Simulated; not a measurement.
**InAs: how the settings move a single-point run**

Question: which choices in the input matter for InAs? The cell is built on a prototype (CsCl type) and needn't be the phase found in nature.

Program: an electronic-structure code. Level of theory: reference: DFT, PBEsol, plane waves, PAW. These are calculated values, not measurements.

6 further runs of the same task are left out: 2 for a known fault of the program, 4 that didn't finish.

## 1. The structure to begin with

It takes space group Pm-3m (No. 221, cubic). The conventional cell has a = 3.537 Å, b = 3.537 Å, c = 3.537 Å, α = 90.00°, β = 90.00°, γ = 90.00°. In (site symmetry m-3m) has 8 As at 3.06 Å as nearest neighbours. As (site symmetry m-3m) is surrounded by 8 In at 3.06 Å.

Coordinates:

```cif
data_structure
_symmetry_space_group_name_H-M 'P 1'
_symmetry_Int_Tables_number 1
_cell_length_a 3.5365
_cell_length_b 3.5365
_cell_length_c 3.5365
_cell_angle_alpha 90.000
_cell_angle_beta 90.000
_cell_angle_gamma 90.000
_cell_volume 44.23
loop_
_atom_site_label
_atom_site_type_symbol
_atom_site_fract_x
_atom_site_fract_y
_atom_site_fract_z
_atom_site_occupancy
In1 In 0.00000 0.00000 0.00000 1
As1 As 0.50000 0.50000 0.50000 1
```

## 2. Reference

input.yaml

```yaml
crystal:
  lattice:
    - [3.536541079, 0.0, 0.0]
    - [0.0, 3.536541079, 0.0]
    - [0.0, 0.0, 3.536541079]
  atoms:
    - { symbol: In, position: [0.0, 0.0, 0.0] }
    - { symbol: As, position: [0.5, 0.5, 0.5] }
kpoints:
  mp_grid: { grid: [6, 6, 6] }
hamiltonian:
  xc: pbesol
scf:
  occupations: { method: fermi_dirac, width: 0.02 }
  n_extra_bands: 4
output:
  forces: true
  stress: true
  eigenvalues: true
```

On the command line:

```sh
> dft run input.yaml --threads 4 --pin off --max-ram 3686MiB --backend cpu --events-out ev --progress --plain --runs-dir out
```

Log, shortened:

```text
Warning: RAYON_NUM_THREADS=4 ignored (pool sized by the plan → 4); use --threads N
scf.n_extra_bands = 4 over 14 filled bands (N_el = 28.0): the run solves 18 bands
[...]
Pseudopotentials: kind: paw
Pseudopotential: In, paw, valence charge 13, recommended cutoff 420 eV (normal), In.paw
Pseudopotential: As, paw, valence charge 15, recommended cutoff 420 eV (normal), As.paw
Functional definition: PBEsol
[...]
Crystal: 2 atoms, lattice volume = 44.232 Å³
Basis set: ecut = 420 eV, 847 PW (Γ), exchange–correlation on 48×48×48 points (8 copies of the dense FFT grid, shifted against one another)
Bands: 18, of which v1, the nominal top of the filled ones, is band 14 counted from 1 (13 counted from 0)
Symmetry: 48 space group operations
Space group: Pm-3m (ITA 221), of the structure as read, at distance tolerance 3.5e-5 Å
k-points: 20 of 216
[...]
SCF iter   1: F=—  HF=-10338.084783 eV  |F-HF|=—  |Δ(HF+E_count)|=         —  Δρ=2.44e-3  dr2=2.47e-3  ethr=1.77e-3  ⟨swp⟩=6.3  Hψ=1723  notcnv=0
[...]
SCF iter   6: F=-10338.082548 eV  HF=-10338.082548 eV  |F-HF|=8.72e-9  |Δ(HF+E_count)|=   9.25e-8  Δρ=9.01e-6  dr2=2.28e-8  ethr=3.57e-10  ⟨swp⟩=5.2  Hψ=1457  notcnv=0
[...]
SCF converged after 6 iterations
Free energy (F): -10338.082548 eV
[...]
E sigma→0 (E₀):  -10338.080030 eV
Entropy (-TS):   -0.005036 eV (-2.518 meV/atom)
Fermi energy:    10.978729 eV
[...]
--- Forces (eV/Å), atoms counted from 1 ---
  atom   1  In    -0.00000000     0.00000000    -0.00000000
  atom   2  As     0.00000000    -0.00000000    -0.00000000
[...]
--- Stress (GPa, compression-positive) ---
       -1.985927       0.000000       0.000000
        0.000000      -1.985927       0.000000
       -0.000000       0.000000      -1.985927
  P = ⅓ Tr σ = -1.9859 GPa (-19.859 kbar)
--- Band table (eV; the first three rows and the last of 20) ---
  k-point 0: bands = ["-24.5645", "-24.5645", "-24.5622", "-24.5622", "-24.5622", "-3.3951", "-3.3951", "-3.1765", "-3.1765", "-3.1765", "-1.6334", "8.7787", "10.3262", "10.3262", "10.3262", "15.9716", "15.9716", "20.6092"]
[...]
```

Wall time 0.9 s (4 threads of an Arm CPU, shared host); peak memory 0.31 GiB.

## 3. A further run, with the input changed

Edit input.yaml of step 2 so:

```diff
@@ -15,2 +15,4 @@
   n_extra_bands: 4
+  convergence: { dr2_threshold: 0.0001 }
+  max_iter: 73
 output:
```

On the command line:

```sh
> dft run input.yaml --threads 4 --pin off --max-ram 3686MiB --backend cpu --events-out ev --progress --plain --runs-dir out
```

Log, shortened:

```text
Warning: scf.convergence.dr2_threshold = 1e-4 eV is looser than this run's default, which is 1e-7 eV or tighter. The error in the forces grows as the threshold's square root, so leave the key out unless less accurate forces are enough
Warning: output.stress: scf.convergence.dr2_threshold = 1e-4 eV is looser than the 2e-10 eV advised for a printed stress (1e-10 eV for each atom of the cell: 2). What an SCF threshold leaves in a stress goes as its square root, and in the free energy as the threshold itself, and one [...]
Warning: RAYON_NUM_THREADS=4 ignored (pool sized by the plan → 4); use --threads N
scf.n_extra_bands = 4 over 14 filled bands (N_el = 28.0): the run solves 18 bands
[...]
Pseudopotentials: kind: paw
Pseudopotential: In, paw, valence charge 13, recommended cutoff 420 eV (normal), In.paw
Pseudopotential: As, paw, valence charge 15, recommended cutoff 420 eV (normal), As.paw
Functional definition: PBEsol
[...]
Crystal: 2 atoms, lattice volume = 44.232 Å³
Basis set: ecut = 420 eV, 847 PW (Γ), exchange–correlation on 48×48×48 points (8 copies of the dense FFT grid, shifted against one another)
Bands: 18, of which v1, the nominal top of the filled ones, is band 14 counted from 1 (13 counted from 0)
Symmetry: 48 space group operations
Space group: Pm-3m (ITA 221), of the structure as read, at distance tolerance 3.5e-5 Å
k-points: 20 of 216
[...]
SCF iter   1: F=—  HF=-10338.084783 eV  |F-HF|=—  |Δ(HF+E_count)|=         —  Δρ=2.44e-3  dr2=2.47e-3  ethr=1.77e-3  ⟨swp⟩=6.3  Hψ=1723  notcnv=0
[...]
SCF iter   6: F=-10338.082548 eV  HF=-10338.082548 eV  |F-HF|=8.69e-9  |Δ(HF+E_count)|=   8.29e-8  Δρ=9.02e-6  dr2=2.28e-8  ethr=5.35e-10  ⟨swp⟩=1.4  Hψ=1115  notcnv=0
[...]
SCF converged after 6 iterations
Free energy (F): -10338.082548 eV
[...]
E sigma→0 (E₀):  -10338.080030 eV
Entropy (-TS):   -0.005036 eV (-2.518 meV/atom)
Fermi energy:    10.978729 eV
[...]
--- Forces (eV/Å), atoms counted from 1 ---
  atom   1  In    -0.00000000    -0.00000000     0.00000000
  atom   2  As     0.00000000     0.00000000     0.00000000
[...]
--- Stress (GPa, compression-positive) ---
       -1.985935      -0.000000      -0.000000
        0.000000      -1.985935       0.000000
        0.000000       0.000000      -1.985935
  P = ⅓ Tr σ = -1.9859 GPa (-19.859 kbar)
--- Band table (eV; the first three rows and the last of 20) ---
  k-point 0: bands = ["-24.5645", "-24.5645", "-24.5622", "-24.5622", "-24.5622", "-3.3951", "-3.3951", "-3.1765", "-3.1765", "-3.1765", "-1.6334", "8.7787", "10.3262", "10.3262", "10.3262", "15.9716", "15.9716", "20.6092"]
[...]
```

Wall time 0.91 s (4 threads of an Arm CPU, shared host); peak memory 0.32 GiB.

## 4. Checking the result

The run converged and reported no error, with warnings (force scf threshold loose, stress scf threshold loose). Its log warns: «scf.convergence.dr2_threshold = 1e-4 eV is looser than this run's default, which is 1e-7 eV or tighter. The error in the forces grows as the threshold's square root ...»

The threshold asked is loose, but the program put off the close and ended at dr2 = 2.3e-8, so little accuracy was lost here.

To undo it: delete scf.convergence.dr2_threshold (the default then holds).

Energy and cycle count are those of the reference, so the change (convergence setting) left the result and the number of cycles as they were.

## 5. The same system, input altered

Edit input.yaml of step 2 so:

```diff
@@ -15,2 +15,3 @@
   n_extra_bands: 4
+  max_iter: 52
 output:
@@ -19 +20,4 @@
   eigenvalues: true
+magnetization:
+  spin_polarized: true
+  initial_magnetization: 2.0
```

On the command line:

```sh
> dft run input.yaml --threads 4 --pin off --max-ram 3686MiB --backend cpu --events-out ev --progress --plain --runs-dir out
```

Log, shortened:

```text
Warning: the band count 18 (scf.n_extra_bands) hosts the net moment |M| = 2.0000 μB (N_el = 28) but caps the reachable moment at 2·n_bands − N_el = 8.0000 μB, below the 19 bands that the automatic rule leaves for it — a moment growing past the seed, or the majority channel's smearing [...]
Warning: RAYON_NUM_THREADS=4 ignored (pool sized by the plan → 4); use --threads N
scf.n_extra_bands = 4 over 14 filled bands (N_el = 28.0): the run solves 18 bands
[...]
Pseudopotentials: kind: paw
Pseudopotential: In, paw, valence charge 13, recommended cutoff 420 eV (normal), In.paw
Pseudopotential: As, paw, valence charge 15, recommended cutoff 420 eV (normal), As.paw
Functional definition: PBEsol
[...]
Crystal: 2 atoms, lattice volume = 44.232 Å³
Basis set: ecut = 420 eV, 847 PW (Γ), exchange–correlation on 48×48×48 points (8 copies of the dense FFT grid, shifted against one another)
Bands: 18, of which v1, the nominal top of the filled ones, is band 14 counted from 1 (13 counted from 0)
Symmetry: 48 space group operations
Space group: Pm-3m (ITA 221), of the structure as read, at distance tolerance 3.5e-5 Å
[...]
WARN: the starting moments were not kept: the SCF closed with an absolute magnetisation of 4.1e-4 μB, where they sum to 2 μB in size (2 sites). That is at most 0.1 of that sum. Measured as dr2_m measures the in/out step, that magnetisation stands 1.6e-8 eV from none, at or under the [...]
SCF converged after 23 iterations
Magnetization: 0.0004 μB (14.0002 up, 13.9998 down)
Absolute magnetization: 0.0004 μB (∫|ρ↑−ρ↓|, with the PAW one-centre terms)
Spin contamination: not available (both channels occupy the highest level that they solve, and more of it may lie above: more bands (scf.n_extra_bands) resolve it)
Per-site moments (μB) at R_I (Å): [(5.785377306558825e-5, 1.263377946575757), (0.00023866342519270812, 1.263377946575757)]
Free energy (F): -10338.082548 eV
[...]
E sigma→0 (E₀):  -10338.080029 eV
Entropy (-TS):   -0.005037 eV (-2.519 meV/atom)
Fermi energy:    10.978732 eV
[...]
--- Forces (eV/Å), atoms counted from 1 ---
  atom   1  In    -0.00000000     0.00000000    -0.00000000
  atom   2  As     0.00000000     0.00000000    -0.00000000
[...]
--- Stress (GPa, compression-positive) ---
       -1.985865       0.000000       0.000000
        0.000000      -1.985865       0.000000
        0.000000       0.000000      -1.985865
  P = ⅓ Tr σ = -1.9859 GPa (-19.859 kbar)
--- Band table (eV; the first three rows and the last of 40) ---
  k-point 0 ↑: bands = ["-24.5646", "-24.5646", "-24.5623", "-24.5623", "-24.5623", "-3.3950", "-3.3950", "-3.1764", "-3.1764", "-3.1764", "-1.6335", "8.7786", "10.3261", "10.3261", "10.3261", "15.9715", "15.9715", "20.6091"]
[...]
```

Wall time 3 s (4 threads of an Arm CPU, shared host); peak memory 0.31 GiB.

## 6. A look at that input

The run converged and reported no error, with warnings (moment headroom below auto, seeded moment not kept). Its log warns: «the band count 18 (scf.n_extra_bands) hosts the net moment |M| = 2.0000 μB (N_el = 28) but caps the reachable moment at 2·n_bands − N_el = 8.0000 μB ...»

The suspect setting: magnetization.spin_polarized is true; magnetization.initial_magnetization is 2.0. The moment was given up during the SCF, as the warning says. The run ends with a total moment of 0.00 μB.

To undo it: delete magnetization.spin_polarized and magnetization.initial_magnetization (the default then holds).

With the changed spin polarisation the energy stays within 0.5 meV/atom: no moment survives, so both runs end on the same non-magnetic state.

## 7. Variant: preconditioner kerker

Edit input.yaml of step 2 so:

```diff
@@ -15,2 +15,3 @@
   n_extra_bands: 4
+  mixing: { preconditioner: kerker }
 output:
```

On the command line:

```sh
> dft run input.yaml --threads 4 --pin off --max-ram 3686MiB --backend cpu --events-out ev --progress --plain --runs-dir out
```

Log, shortened:

```text
Warning: RAYON_NUM_THREADS=4 ignored (pool sized by the plan → 4); use --threads N
scf.n_extra_bands = 4 over 14 filled bands (N_el = 28.0): the run solves 18 bands
[...]
Pseudopotentials: kind: paw
Pseudopotential: In, paw, valence charge 13, recommended cutoff 420 eV (normal), In.paw
Pseudopotential: As, paw, valence charge 15, recommended cutoff 420 eV (normal), As.paw
Functional definition: PBEsol
[...]
Crystal: 2 atoms, lattice volume = 44.232 Å³
Basis set: ecut = 420 eV, 847 PW (Γ), exchange–correlation on 48×48×48 points (8 copies of the dense FFT grid, shifted against one another)
Bands: 18, of which v1, the nominal top of the filled ones, is band 14 counted from 1 (13 counted from 0)
Symmetry: 48 space group operations
Space group: Pm-3m (ITA 221), of the structure as read, at distance tolerance 3.5e-5 Å
k-points: 20 of 216
[...]
SCF iter   1: F=—  HF=-10338.084783 eV  |F-HF|=—  |Δ(HF+E_count)|=         —  Δρ=2.44e-3  dr2=2.47e-3  ethr=1.77e-3  ⟨swp⟩=6.3  Hψ=1723  notcnv=0
[...]
SCF iter   6: F=-10338.082548 eV  HF=-10338.082548 eV  |F-HF|=2.14e-8  |Δ(HF+E_count)|=   1.87e-7  Δρ=1.29e-5  dr2=4.62e-8  ethr=3.57e-10  ⟨swp⟩=5.7  Hψ=1625  notcnv=0
[...]
SCF converged after 6 iterations
Free energy (F): -10338.082548 eV
[...]
E sigma→0 (E₀):  -10338.080030 eV
Entropy (-TS):   -0.005035 eV (-2.518 meV/atom)
Fermi energy:    10.978737 eV
[...]
--- Forces (eV/Å), atoms counted from 1 ---
  atom   1  In    -0.00000000    -0.00000000     0.00000000
  atom   2  As     0.00000000     0.00000000    -0.00000000
[...]
--- Stress (GPa, compression-positive) ---
       -1.985998       0.000000       0.000000
       -0.000000      -1.985998       0.000000
        0.000000       0.000000      -1.985998
  P = ⅓ Tr σ = -1.9860 GPa (-19.860 kbar)
--- Band table (eV; the first three rows and the last of 20) ---
  k-point 0: bands = ["-24.5646", "-24.5646", "-24.5623", "-24.5623", "-24.5623", "-3.3951", "-3.3951", "-3.1764", "-3.1764", "-3.1764", "-1.6334", "8.7787", "10.3262", "10.3262", "10.3262", "15.9716", "15.9716", "20.6092"]
[...]
```

It took 3.8 s on 4 threads of an Arm CPU, shared host; peak memory 0.31 GiB.

Energy and cycle count are those of the reference, so the change (mixing) left the result and the number of cycles as they were.

(Continued in part 2 of 2.)
